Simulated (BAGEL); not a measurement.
**GeHBr (SMILES [GeH][Br]) at CASPT2(12,9)/6-31G(d) (density fitting with cc-pvqz-jkfit, spherical functions)**

Aim: the vertical singlet–triplet gap of GeHBr at CASPT2(12,9)/6-31G* (density fitting with cc-pvqz-jkfit, spherical functions), from 2 runs. 

The results are computed with BAGEL 1.2.2.

2 further runs of the same task are left out: 2 set aside as unsound or not needed.

### 1 The molecule

GeHBr has 3 atoms, charge 0, and is taken as a singlet. As SMILES, `[GeH][Br]`. Geometry: relaxed at PBE0-D4/def2-TZVP.

Bond lengths: Ge1–Br2 2.339 Å, Ge1–H3 1.598 Å. Angles: Br2–Ge1–H3 93.3°.

### 2 A single-point energy at CASPT2(12,9)/6-31G(d) (density fitting with cc-pvqz-jkfit, spherical functions)

Input file input.json:

```json
{ "bagel" : [

{
  "title" : "molecule",
  "basis" : "6-31gs.json",
  "df_basis" : "cc-pvqz-jkfit",
  "angstrom" : true,
  "geometry" : [
    { "atom" : "Ge", "xyz" : [    0.359400,   -0.859900,    0.094000 ] },
    { "atom" : "Br", "xyz" : [    0.673600,    1.417200,    0.525900 ] },
    { "atom" : "H", "xyz" : [   -1.044000,   -0.622200,   -0.633200 ] }
  ]
},
{
  "title" : "hf"
},
{
  "title" : "casscf",
  "nstate" : 1,
  "nact" : 9,
  "nclosed" : 28,
  "maxiter" : 200,
  "natocc" : true
},
{
  "title" : "print",
  "file" : "orbitals.molden",
  "orbitals" : true
},
{
  "title" : "smith",
  "method" : "caspt2",
  "ms" : true,
  "xms" : true,
  "sssr" : true,
  "shift" : 0.0,
  "ncore" : 18
}

]}
```

The basis set 6-31G* is read from a file made from the Basis Set Exchange's data (not shown).

Launch:

```
BAGEL_NUM_THREADS=1 BAGEL input.json > input.out
```

The log of the run:

```text
* using 1 threads per process

  ===============================================================
  ===============================================================

  *** Geometry ***

  { "atom" : "Ge", "xyz" : [      0.679168,     -1.624975,      0.177634 ] },
  { "atom" : "Br", "xyz" : [      1.272920,      2.678120,      0.993807 ] },
  { "atom" : "H", "xyz" : [     -1.972874,     -1.175788,     -1.196575 ] },

  Number of auxiliary basis functions:      487

  Since a DF basis is specified, we compute 2- and 3-index integrals:
    o Being stored without compression. Storage requirement is 0.017 GB

  Number of basis functions:       66
  Number of electrons      :       68

    * METHOD: MOLECULE                             0.27

  *** RHF ***

  === Nuclear Repulsion ===
   270.3653676676

      * DIIS with orbital gradients will be used.

[... 6 lines left out ...]
    * SCF iteration converged.
[... 1 line left out ...]
    * Permanent dipole moment:
[... 22 lines left out ...]
    * Second-order optimization converged. *
[... 11 lines left out ...]
     * ci vector, state   0, <S^2> = -0.0000
[... 5 lines left out ...]
    * METHOD: CASSCF                              10.99

    * METHOD: PRINT                                0.01

  === SMITH program ===

    * freezing 18 orbitals

    * Approximate memory requirement for SMITH calulation per MPI process:
      o Storage requirement for T-amplitude, lambda, and residual is 0.01 GB
      o Storage requirement for MO integrals is 0.00 GB
    * Calculating and saving rdm4f

    * Zeroth order energy : state  0       -6.6202051385

    * CASPT2 iteration is performed using redundant basis

      ---- iteration ----

        0    -0.44804398     0.00545507      0.16
        1    -0.44918018     0.00061691      0.16
        2    -0.44920764     0.00009745      0.16
        3    -0.44920808     0.00001240      0.17
        4    -0.44920810     0.00000233      0.17
        5    -0.44920810     0.00000032      0.17

      -------------------

    * CASPT2 energy : state  0    -4648.2752921196
        reference weight              0.9106277463

    * METHOD: SMITH                                3.79

  ===============================================================
```

Run time: 17 s. Hardware: 1 thread of Arm Neoverse V1, shared host; peak memory 0.62 GiB.

### 3 The triplet at the same level

Input file input.json:

```json
{ "bagel" : [

{
  "title" : "molecule",
  "basis" : "6-31gs.json",
  "df_basis" : "cc-pvqz-jkfit",
  "angstrom" : true,
  "geometry" : [
    { "atom" : "Ge", "xyz" : [       0.359400,      -0.859900,       0.094000 ] },
    { "atom" : "Br", "xyz" : [       0.673600,       1.417200,       0.525900 ] },
    { "atom" : "H", "xyz" : [      -1.044000,      -0.622200,      -0.633200 ] }
  ]
},

{
  "title" : "hf"
},

{
  "title" : "casscf",
  "nstate" : 1,
  "nact" : 9,
  "nclosed" : 28,
  "charge" : 0,
  "nspin" : 2,
  "maxiter" : 200,
  "natocc" : true
},

{
  "title" : "print",
  "file" : "orbitals.molden",
  "orbitals" : true
},

{
  "title" : "smith",
  "method" : "caspt2",
  "ms" : true,
  "xms" : true,
  "sssr" : true,
  "shift" : 0.0,
  "ncore" : 18
}

]}
```

The basis set 6-31G* is read from a file made from the Basis Set Exchange's data (not shown).

Launch:

```
BAGEL_NUM_THREADS=1 BAGEL input.json > input.out
```

The log of the run:

```text
* using 1 threads per process

  ===============================================================
  ===============================================================

  *** Geometry ***

  { "atom" : "Ge", "xyz" : [      0.679168,     -1.624975,      0.177634 ] },
  { "atom" : "Br", "xyz" : [      1.272920,      2.678120,      0.993807 ] },
  { "atom" : "H", "xyz" : [     -1.972874,     -1.175788,     -1.196575 ] },

  Number of auxiliary basis functions:      487

  Since a DF basis is specified, we compute 2- and 3-index integrals:
    o Being stored without compression. Storage requirement is 0.017 GB

  Number of basis functions:       66
  Number of electrons      :       68

    * METHOD: MOLECULE                             0.27

  *** RHF ***

  === Nuclear Repulsion ===
   270.3653676676

      * DIIS with orbital gradients will be used.

[... 6 lines left out ...]
    * SCF iteration converged.
[... 1 line left out ...]
    * Permanent dipole moment:
[... 22 lines left out ...]
    * Second-order optimization converged. *
[... 11 lines left out ...]
     * ci vector, state   0, <S^2> = 2.0000
[... 5 lines left out ...]
    * METHOD: CASSCF                               6.38

    * METHOD: PRINT                                0.01

  === SMITH program ===

    * freezing 18 orbitals

    * Approximate memory requirement for SMITH calulation per MPI process:
      o Storage requirement for T-amplitude, lambda, and residual is 0.01 GB
      o Storage requirement for MO integrals is 0.00 GB
    * Calculating and saving rdm4f

    * Zeroth order energy : state  0       -6.2801742610

    * CASPT2 iteration is performed using redundant basis

      ---- iteration ----

        0    -0.45168410     0.00448592      0.17
        1    -0.45257269     0.00047798      0.16
        2    -0.45259434     0.00007599      0.17
        3    -0.45259472     0.00000925      0.17
        4    -0.45259473     0.00000170      0.17
        5    -0.45259473     0.00000021      0.17

      -------------------

    * CASPT2 energy : state  0    -4648.2156099927
        reference weight              0.9053085554

    * METHOD: SMITH                                3.59

  ===============================================================
```

Run time: 12 s. Hardware: 1 thread of Arm Neoverse V1, shared host; peak memory 0.43 GiB.

### 4 Results

At CASPT2(12,9)/6-31G* (density fitting with cc-pvqz-jkfit, spherical functions), 18 core orbitals frozen:

```
                                        quantity           value
                           singlet: total energy  -4648.27529 Eh
                           triplet: total energy  -4648.21561 Eh
vertical energy of the triplet above the singlet        1.624 eV
```

**Reading.** At this shape the triplet lies 1.62 eV (157 kJ/mol) above the singlet.
